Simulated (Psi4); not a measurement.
# SnCl2 (SMILES [Cl][Sn][Cl]): HSE06/def2-SVP (core potential)

What is the vertical singlet–triplet gap of SnCl2 at HSE06/def2-SVP (core potential)? 

The calculation is run with Psi4 1.11.

1 further run of the same task is left out (set aside as unsound or not needed).

**1. The system as given**

The species is SnCl2 (3 atoms), meant as a singlet with charge 0. SMILES: `[Cl][Sn][Cl]`. The shape is that of a PBE0-D4/def2-TZVP optimisation.

Bond lengths: Cl1–Sn2 2.363 Å, Sn2–Cl3 2.363 Å. Angles: Cl1–Sn2–Cl3 98.4°.

**2. A single-point energy at HSE06/def2-SVP (core potential)**

input.json

```json
{
  "schema_name": "qcschema_input",
  "schema_version": 1,
  "molecule": {
    "schema_name": "qcschema_molecule",
    "schema_version": 2,
    "symbols": ["Cl", "Sn", "Cl"],
    "geometry": [2.18112189, 2.30678868, 1.42863295, -1.50592275, 0.98057889, -0.71167086, -0.69579716, -3.41001079, -0.74190648],
    "molecular_charge": 0,
    "molecular_multiplicity": 1,
    "fix_symmetry": "c1"
  },
  "driver": "energy",
  "model": {
    "method": "hse06",
    "basis": "def2-SVP"
  },
  "keywords": {
    "puream": true,
    "e_convergence": 1e-09,
    "d_convergence": 1e-08,
    "scf_type": "pk",
    "dft_radial_points": 99,
    "dft_spherical_points": 590
  }
}
```

Started as:

```console
$ psi4 --qcschema input.json -n 1 --memory 1600MB
```

stdout:

```text
[...]
    !!!  WARNING: ECP capability is in beta. Please check occupations closely.  !!!
[...]
  Running in c1 symmetry.
[...]
  Nuclear repulsion =  210.297974702408681
[...]
  Multiplicity = 1
[...]
  Nalpha       = 28
  Nbeta        = 28
[...]
    Number of basis functions: 62
[...]
   @RKS iter   1: -1134.20181595031499   -1.21329e+00   5.45736e-03 ADIIS/DIIS
[...]
   @RKS iter  10: -1134.25790423324315   -4.50200e-11   9.86380e-09 DIIS
[...]
    Orbital Energies [Eh]
    ---------------------
    Doubly Occupied:
       1A   -101.649561     2A   -101.649519     3A     -9.493998
       4A     -9.493977     5A     -7.229892     6A     -7.229887
       7A     -7.226147     8A     -7.226140     9A     -7.224706
      10A     -7.224697    11A     -5.175970    12A     -3.512123
      13A     -3.506987    14A     -3.504214    15A     -1.075925
      16A     -1.072954    17A     -1.072271    18A     -1.070440
      19A     -1.066012    20A     -0.807135    21A     -0.788711
      22A     -0.483179    23A     -0.361809    24A     -0.330782
      25A     -0.327987    26A     -0.308194    27A     -0.298110
      28A     -0.274275
[...]
  @RKS Final Energy: -1134.25790423324315
   => Energetics <=
    Nuclear Repulsion Energy =            210.2979747024086805
    One-Electron Energy =               -2067.1276868972663578
    Two-Electron Energy =                 779.7325999656874274
    DFT Exchange-Correlation Energy =     -57.1607920040731159
    Empirical Dispersion Energy =           0.0000000000000000
    VV10 Nonlocal Energy =                  0.0000000000000000
    Total Energy =                      -1134.2579042332433801
[...]
 Multipole Moments:
 ------------------------------------------------------------------------------------
     Multipole            Electronic (a.u.)      Nuclear  (a.u.)        Total (a.u.)
 ------------------------------------------------------------------------------------
 L = 1.  Multiply by 2.5417464519 to convert [e a0] to [Debye]
 Dipole X            :        -34.1882961           33.1509764           -1.0373198
 Dipole Y            :         21.2185765          -20.5747249            0.6438516
 Dipole Z            :          0.0000000            0.0000000            0.0000000
 Magnitude           :                                                    1.2208920
[...]
```

The result, in JSON:

```text
{
 "driver": "energy",
 "model": {
  "method": "hse06",
  "basis": "def2-SVP"
 },
 "success": true,
 "return_result": -1134.2579042332432,
 "properties": {
  "calcinfo_nbasis": 62,
  "calcinfo_nmo": 62,
  "calcinfo_nalpha": 28,
  "calcinfo_nbeta": 28,
  "calcinfo_natom": 3,
  "nuclear_repulsion_energy": 210.29797470240868,
  "return_energy": -1134.2579042332432,
  "scf_one_electron_energy": -2067.1276868972664,
  "scf_two_electron_energy": 779.7325999656874,
  "scf_xc_energy": -57.160792004073116,
  "scf_dipole_moment": [-1.0373197597967163, 0.6438516202177169, 4.314310621606639e-08],
  "scf_total_energy": -1134.2579042332432,
  "scf_iterations": 10
 }
}
```

Wall time 7.8 s (1 thread of Intel Xeon 6975P-C (Granite Rapids), shared host); peak memory 0.47 GiB.

**3. The triplet: energy and forces at UHSE06/def2-SVP (core potential)**

cl2sn.inp

```
memory 1600 MB

molecule {
  0 3
  Cl
  Sn 1 R2
  Cl 2 R3 1 A3

  R2 = 2.362646
  R3 = 2.362674
  A3 = 98.36668
  symmetry c1
  no_reorient
  no_com
}

set globals {
  basis def2-SVP
  reference uks
  puream true
  e_convergence 1e-09
  d_convergence 1e-08
  scf_type pk
  dft_radial_points 99
  dft_spherical_points 590
  maxiter 200
}

e, wfn = gradient('hse06', return_wfn=True)
oeprop(wfn, 'WIBERG_LOWDIN_INDICES', 'QUADRUPOLE', 'MULLIKEN_CHARGES')
```

Started as:

```console
$ psi4 cl2sn.inp cl2sn.out -n 1
```

cl2sn.out:

```text
[...]
    !!!  WARNING: ECP capability is in beta. Please check occupations closely.  !!!
[...]
  Running in c1 symmetry.
[...]
  Nuclear repulsion =  210.297972297021488
[...]
  Multiplicity = 3
[...]
  Nalpha       = 29
  Nbeta        = 27
[...]
    Number of basis functions: 62
[...]
   @UKS iter   1: -1134.10215510923331   -1.09715e+00   4.97247e-03 DIIS/ADIIS
[...]
   @UKS iter  12: -1134.15138403397486   -4.54747e-12   5.90744e-09 DIIS
[...]
   @S^2 Observed:                2.004627418E+00
[...]
  @UKS Final Energy: -1134.15138403397486
   => Energetics <=
    Nuclear Repulsion Energy =            210.2979722970214880
    One-Electron Energy =               -2066.2726881509729537
    Two-Electron Energy =                 778.9553066611964596
    DFT Exchange-Correlation Energy =     -57.1319748412199573
    Empirical Dispersion Energy =           0.0000000000000000
    VV10 Nonlocal Energy =                  0.0000000000000000
    Total Energy =                      -1134.1513840339750914
[...]
  -Total Gradient:
     Atom            X                  Y                   Z
    ------   -----------------  -----------------  -----------------
       1        0.007526798941    -0.007079093532     0.000000000225
       2       -0.001619598434    -0.001392056925    -0.000000001107
       3       -0.005901934673     0.008475695329     0.000000000626
[...]
 Multipole Moments:
 ------------------------------------------------------------------------------------
     Multipole            Electronic (a.u.)      Nuclear  (a.u.)        Total (a.u.)
 ------------------------------------------------------------------------------------
 L = 1.  Multiply by 2.5417464519 to convert [e a0] to [Debye]
 Dipole X            :        -30.2753379           29.5282440           -0.7470940
 Dipole Y            :        -26.1479452           25.5027297           -0.6452155
 Dipole Z            :         -0.0000000            0.0000000           -0.0000000
 Magnitude           :                                                    0.9871436
 L = 2.  Multiply by 1.3450342976 to convert [e a0^2] to [Debye ang]
 Quadrupole XX       :       -282.8482376          246.5832619          -36.2649757
 Quadrupole XY       :        124.2968347         -122.3086309            1.9882038
[...]
  Mulliken Charges: (a.u.)
   Center  Symbol    Alpha    Beta     Spin     Total
       1    CL     8.75075  8.46802  0.28273 -0.21877
       2    SN    11.49849 10.06396  1.43453  0.43754
       3    CL     8.75076  8.46802  0.28274 -0.21877
   Total alpha = 29.00000, Total beta = 27.00000, Total charge =  0.00000
  Wiberg Bond Indices using Orthogonal Lowdin Orbitals:
  Total Bond Index:
  Irrep: 1 Size: 3 x 3
[...]
```

Run time: 13 s. Hardware: 1 thread of Intel Xeon 6975P-C (Granite Rapids), shared host; peak memory 0.47 GiB.

**4. Results**

Level: HSE06/def2-SVP (core potential).

| quantity | value |
| --- | --- |
| singlet: total energy | -1134.25790 Eh |
| singlet: dipole moment | 3.10 D |
| singlet: HOMO energy | -7.46 eV |
| singlet: LUMO energy | -3.39 eV |
| singlet: HOMO–LUMO gap | 4.07 eV |
| triplet: total energy | -1134.15138 Eh |
| triplet: dipole moment | 2.51 D |
| triplet: HOMO energy (highest over α and β) | -4.70 eV |
| triplet: ⟨S²⟩ | 2.005 |
| triplet: largest force on an atom | 0.531 eV/Å |
| vertical energy of the triplet above the singlet | 2.899 eV |

At this shape the triplet lies 2.90 eV (280 kJ/mol) above the singlet. Mulliken charges (triplet) run from -0.22 on Cl1 to +0.44 on Sn2; they depend strongly on the basis.
